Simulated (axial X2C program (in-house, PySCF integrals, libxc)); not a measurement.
**TiS: from the state search to constants**

Aim: find the lowest determinant of TiS, scan the bond at several levels and fit the constants, once spin-free and once with spin–orbit coupling.

Computed with an in-house X2C program for linear molecules on PySCF integrals. Level: all-electron X2C, Ti dyall-cv3z, S dyall-av3z.

All values are calculated.

## Step 1: Input

Contents of task.json:

```json
{
 "zs": [
  22,
  16
 ],
 "q": 0,
 "bas": [
  "dyall-cv3z",
  "dyall-av3z"
 ],
 "levels": [
  "PBE0",
  "HF",
  "B97-3"
 ],
 "cc": true,
 "r0": 2.11,
 "thr": -1.0,
 "nmax": 90,
 "npts": 10,
 "nst": 2,
 "ntry": 6
}
```

Keys: zs atomic numbers; q charge; bas basis sets; levels methods (HF also brings MP2); cc coupled cluster on or off; r0 starting distance in Å; thr threshold in hartree for freezing inner shells (an s shell follows its p shell); nmax most natural virtual spinors; npts points asked for on the curve; nst determinants followed; ntry starts of the search.

Run with:

```
$ python so2c.py task.json out
```

Spin-free means the one-electron spin-free X2C Hamiltonian; two-component (2c) means X2C with spin–orbit coupling and atomic mean-field two-electron Coulomb and Gaunt terms. Basis: Ti dyall-cv3z contracted to [10s10p6d4f2g], S dyall-av3z contracted to [9s8p3d2f]; Gaussian nuclei, density fitting. Masses: Ti 47.948 u, S 31.972 u.

Notation: σ, π±, δ± give the projection m of an orbital's angular momentum (0, ±1, ±2), α and β its spin, Λ and M_S the sums; ω is the projection of a spinor's total angular momentum and Ω the sum. Logs are in hartree.

The results follow Hamiltonian by Hamiltonian and level by level.

## Step 2: Search for the lowest determinant

Determinants are compared with PBE0 at 2.110 Å.

Spin-free determinants:

```csv
ΔE (eV),state,open shells
0.00,"M_S = 1, Λ = 2","beyond closed shells: σα, δ+α"
0.50,"M_S = 0, Λ = 2","beyond closed shells: σα, δ+β"
0.81,"M_S = 1, Λ = 0","beyond closed shells: δ+α, δ-α"
0.93,"M_S = 1, Λ = 1","beyond closed shells: σα, π+α"
0.98,"M_S = 1, Λ = 3","beyond closed shells: π+α, δ+α"
1.09,"M_S = 1, Λ = 1","beyond closed shells: π-α, δ+α"
1.10,"M_S = 0, Λ = 0",closed shell
```

Two-component determinants:

```tsv
ΔE (eV)	state	open shells
0.00	Ω = 1	excess of +ω over −ω: ω = -1/2, ω = 3/2
0.03	Ω = 3	excess of +ω over −ω: ω = 1/2, ω = 5/2
0.50	Ω = 2	excess of +ω over −ω: ω = 1/2, ω = 3/2
0.53	Ω = 2	excess of +ω over −ω: ω = -1/2, ω = 5/2
0.82	Ω = 1	excess of +ω over −ω: ω = -3/2, ω = 5/2
1.02	Ω = 4	excess of +ω over −ω: ω = 3/2, ω = 5/2
1.11	Ω = 0	closed shell
```

## Step 3: PBE0, spin-free

State followed: M_S = 1, Λ = 2 (beyond closed shells: σα, δ+α). The scan is laid around 2.074 Å, a first estimate of the minimum, and this SCF restarts from the orbitals of the search.

The SCF at the reference distance of 2.074 Å:

```text
spin-free X2C-1e  PBE0
basis functions 178  fitting functions 970  grid points 5079
iter        total energy     max residual
   1      -1249.582820888     2.32e+00
   2      -1252.682855445     8.95e-02
   3      -1252.486119949     1.83e-01
   4      -1252.715690276     6.71e-02
   5      -1252.783541558     5.57e-03
   6      -1252.783916595     3.09e-03
   7      -1252.784099542     9.16e-04
   8      -1252.784119900     6.83e-04
   9      -1252.784132197     8.29e-05
  10      -1252.784133006     6.18e-05
  11      -1252.784133168     2.10e-05
  12      -1252.784133198     7.31e-06
  13      -1252.784133201     1.83e-06
  14      -1252.784133201     6.27e-07
converged
one-electron -1901.42074145  Coulomb 626.72346059  exact exchange -16.62341857  xc functional -51.27557372  nuclear repulsion 89.81213994
```

Along the bond, energies from the lowest point:

```tsv
R (Å)	E (eV)	μ (D)	HOMO (eV)	LUMO (eV)	iterations
1.804	1.2423	-4.10	-5.10	-2.05	14
1.887	0.5172	-4.58	-5.23	-2.14	14
1.950	0.2030	-4.94	-5.33	-2.21	14
2.012	0.0419	-5.32	-5.43	-2.28	15
2.074	0.0000	-5.69	-5.53	-2.35	14
2.147	0.0655	-6.13	-5.64	-2.42	15
2.219	0.2207	-6.55	-5.74	-2.53	16
2.312	0.5078	-7.05	-5.86	-2.71	16
2.427	0.9349	-7.57	-5.86	-2.91	18
2.592	1.6042	-8.07	-5.56	-3.14	22
```

Dipoles are positive if S is the positive end.

Outer orbitals at the reference distance:

```csv
symmetry,occupied,ε (eV),atomic character
σβ,yes,-17.55,"68% S s, 11% Ti d, 10% Ti p"
σα,yes,-17.23,"67% S s, 12% Ti d, 10% Ti p"
σα,yes,-7.62,"59% S p, 30% Ti d, 4% Ti s"
σβ,yes,-7.46,"73% S p, 15% Ti d, 6% Ti s"
π+β,yes,-6.90,"68% S p, 20% Ti d, 5% Ti p"
π-β,yes,-6.90,"68% S p, 20% Ti d, 5% Ti p"
π+α,yes,-6.86,"59% S p, 30% Ti d, 5% Ti p"
π-α,yes,-6.82,"60% S p, 28% Ti d, 5% Ti p"
δ+α,yes,-6.10,98% Ti d
σα,yes,-5.53,"49% Ti s, 28% Ti d, 12% S p"
σβ,no,-2.35,"58% Ti s, 20% Ti p, 7% Ti d"
δ-α,no,-2.28,97% Ti d
σα,no,-2.19,"43% Ti p, 27% Ti d, 15% S p"
π+α,no,-2.19,"54% Ti d, 31% Ti p, 11% S p"
```

PBE0 fields in the half plane through the axis: z from -2.4 to 4.2 Å across, distance from the axis 0.15 to 2.25 Å upwards; Ti lies at z = 0 and S at z = 2.074 Å; the ELF is damped to zero where the density is low.

log10 density (e/bohr³). Ten even steps from '0' (-4.32 ) to '9' (1.40 ):
```
00111222222222222211000
01122223333333332222110
11122333333333333332210
11223334444444444433221
11223344544445555443321
12233456665555665554322
12234567776556666654332
12234577976666897654432
```

ELF. Ten even steps from ' ' (0.00 ) to '@' (0.90 ):
```
    ..::==++++++++--::..............          
  ..::==********++==--------==----::::..      
  ::--++++++++++==------++******++++==::..    
..::--------------::::==**##%%%%%%##**++--..  
..::::....  ..----....==%%@@@@@@@@@@%%##==::  
..::..      ::**##++..--%%@@%%%%@@@@@@%%**--..
::::..    ::##%%@@%%==--%%##......@@@@@@##==::
::::..  ..**@@--@@::%%==%%--##%%==++@@@@##++::
```

Re = 2.069 Å, ωe = 586 cm⁻¹, ωexe = 1.98 cm⁻¹, Be = 0.2054 cm⁻¹, De = 4.91 eV, μ = -5.66 D.

## Step 4: HF, spin-free

The SCF at the reference distance of 2.074 Å:

```text
spin-free X2C-1e  HF
basis functions 178  fitting functions 970  grid points 5079
iter        total energy     max residual
   1      -1251.378815192     1.34e-01
   2      -1251.405882409     2.82e-02
   3      -1251.408882489     1.57e-02
   4      -1251.415799092     6.16e-03
   5      -1251.417042250     3.58e-03
   6      -1251.417807465     3.50e-03
   7      -1251.418604189     3.25e-03
   8      -1251.419904334     2.37e-03
   9      -1251.420466848     1.08e-03
  10      -1251.420511441     5.95e-04
  11      -1251.420573933     3.37e-04
  12      -1251.420583837     2.55e-04
  13      -1251.420598029     1.83e-04
  14      -1251.420606947     9.71e-05
  15      -1251.420608281     3.42e-05
  16      -1251.420608381     2.76e-05
  17      -1251.420608406     5.01e-06
  18      -1251.420608409     1.83e-06
  19      -1251.420608409     6.63e-07
converged
one-electron -1900.26709077  Coulomb 625.64605949  exact exchange -66.61171707  xc functional 0.00000000  nuclear repulsion 89.81213994
```

Re = 2.233 Å, ωe = 333 cm⁻¹, Be = 0.1763 cm⁻¹, De = 2.11 eV, μ = -5.48 D. ⟨S²⟩ = 2.58 against 2.00 for a pure state, so this determinant mixes spins.

## Step 5: B97-3, spin-free

The SCF at the reference distance of 2.074 Å:

```text
spin-free X2C-1e  B97-3
basis functions 178  fitting functions 970  grid points 5079
iter        total energy     max residual
   1      -1252.958548197     8.02e-03
   2      -1252.960317240     3.79e-03
   3      -1252.960243356     5.74e-03
   4      -1252.960555566     3.35e-03
   5      -1252.960704753     1.14e-03
   6      -1252.960747795     1.76e-04
   7      -1252.960752038     8.71e-05
   8      -1252.960752846     5.06e-05
   9      -1252.960753200     1.58e-05
  10      -1252.960753257     8.64e-06
  11      -1252.960753262     4.21e-06
  12      -1252.960753262     9.79e-07
converged
one-electron -1901.33897999  Coulomb 626.64235169  exact exchange -17.90611604  xc functional -50.17014886  nuclear repulsion 89.81213994
```

Re = 2.085 Å, ωe = 569 cm⁻¹, ωexe = 1.92 cm⁻¹, Be = 0.2022 cm⁻¹, De = 4.63 eV, μ = -5.66 D.

## Step 6: MP2 and beyond, spin-free

Correlated methods: 10 electrons correlated (frozen shells, counted by type: Ti 3 s, 2 p; S 2 s, 1 p), 280 virtual spinors in MP2, 90 natural virtuals in coupled cluster.

Output of the correlated part at 2.074 Å:

```text
correlated 10  virtual 280  natural virtual 90  E(MP2) -0.239744701  MP2 remainder -0.008809321
iter   CCSD correlation   residual
   1     -0.238314936   1.61e-01
   2     -0.247624158   9.65e-02
   3     -0.255410583   5.80e-02
   4     -0.258344571   3.40e-02
   5     -0.259827051   1.66e-02
   6     -0.260217451   8.20e-03
   7     -0.260394574   4.77e-03
   8     -0.260421493   2.19e-03
   9     -0.260410762   8.07e-04
  10     -0.260424880   3.30e-04
  11     -0.260421870   1.19e-04
  12     -0.260425277   5.94e-05
  13     -0.260424333   3.05e-05
  14     -0.260424293   1.49e-05
  15     -0.260424231   7.40e-06
  16     -0.260424289   3.48e-06
  17     -0.260424307   1.71e-06
(T) -0.019685368  T1 0.1018  D1 0.2147  max T2 0.071
```

T1 in the output is the amplitude norm over the root of the electron number; divide by √2 for the Lee–Taylor value.

MP2: No constants are quoted: the reference is strongly spin-contaminated.

CCSD: Re = 2.082 Å, ωe = 608 cm⁻¹, ωexe = 3.26 cm⁻¹, Be = 0.2028 cm⁻¹, De = 3.85 eV. T1 at Re = 0.073 (Lee–Taylor, the printed value over √2).

CCSD(T): Re = 2.071 Å, ωe = 626 cm⁻¹, ωexe = 3.68 cm⁻¹, Be = 0.2049 cm⁻¹, De = 4.20 eV. T1 at Re = 0.071 (Lee–Taylor, the printed value over √2).

## Step 7: A higher determinant, spin-free

State: M_S = 0, Λ = 2 (beyond closed shells: σα, δ+β).

Output at the reference distance:

```text
spin-free X2C-1e  PBE0
basis functions 178  fitting functions 970  grid points 5079
iter        total energy     max residual
   1      -1249.561166241     2.32e+00
   2      -1252.651424478     9.42e-02
   3      -1252.376743628     2.07e-01
   4      -1252.685435366     6.97e-02
   5      -1252.765089020     6.68e-03
   6      -1252.765539618     3.73e-03
   7      -1252.765835347     1.59e-03
   8      -1252.765892673     1.21e-03
   9      -1252.765941005     2.48e-04
  10      -1252.765950278     1.59e-04
  11      -1252.765951992     6.50e-05
  12      -1252.765952268     2.08e-05
  13      -1252.765952317     7.52e-06
  14      -1252.765952322     3.43e-06
  15      -1252.765952324     1.65e-06
  16      -1252.765952324     4.06e-07
converged
one-electron -1901.00822487  Coulomb 626.29104801  exact exchange -16.61287740  xc functional -51.24803801  nuclear repulsion 89.81213994
```

```tsv
R (Å)	E above the lowest PBE0 point (eV)
1.804	1.701
1.887	0.982
1.950	0.675
2.012	0.524
2.074	0.495
2.147	0.579
2.219	0.759
2.312	1.082
2.427	1.561
```

Re = 2.060 Å, ωe = 607 cm⁻¹, ωexe = 1.73 cm⁻¹, Be = 0.2072 cm⁻¹, μ = -4.82 D. ⟨S²⟩ = 1.01 against 0.00 for a pure state, so this determinant mixes spins. Te = 0.49 eV. As a difference of two determinants it need not be a gap between pure terms.

## Step 8: The spin-free curves together

Energy (eV) of the followed determinant, spin-free, from each level's lowest point:

```tsv
R (Å)	PBE0	HF	MP2 (spin-contaminated)	CCSD	CCSD(T)	B97-3
1.804	1.242	1.877	1.158	n/a	n/a	1.349
1.887	0.517	0.986	0.396	0.641	0.613	0.591
1.950	0.203	0.561	0.098	0.273	0.247	0.252
2.012	0.042	0.289	0.000	0.070	0.054	0.066
2.074	0.000	0.129	0.074	0.000	0.000	0.000
2.147	0.065	0.033	0.309	0.049	0.069	0.039
2.219	0.221	0.000	0.573	0.196	0.234	0.170
2.312	0.508	0.023	0.876	0.466	0.526	0.429
2.427	0.935	0.122	1.207	n/a	n/a	0.828
2.592	1.604	0.356	1.649	n/a	n/a	1.471
```

(Continued in part 2 of 2.)

Timing: 13 timed runs behind this (inputs of 2 atoms) took 5.7 to 40 s of wall time each (median 13 s), on one thread of Arm Neoverse V1. The hosts were shared with other jobs.
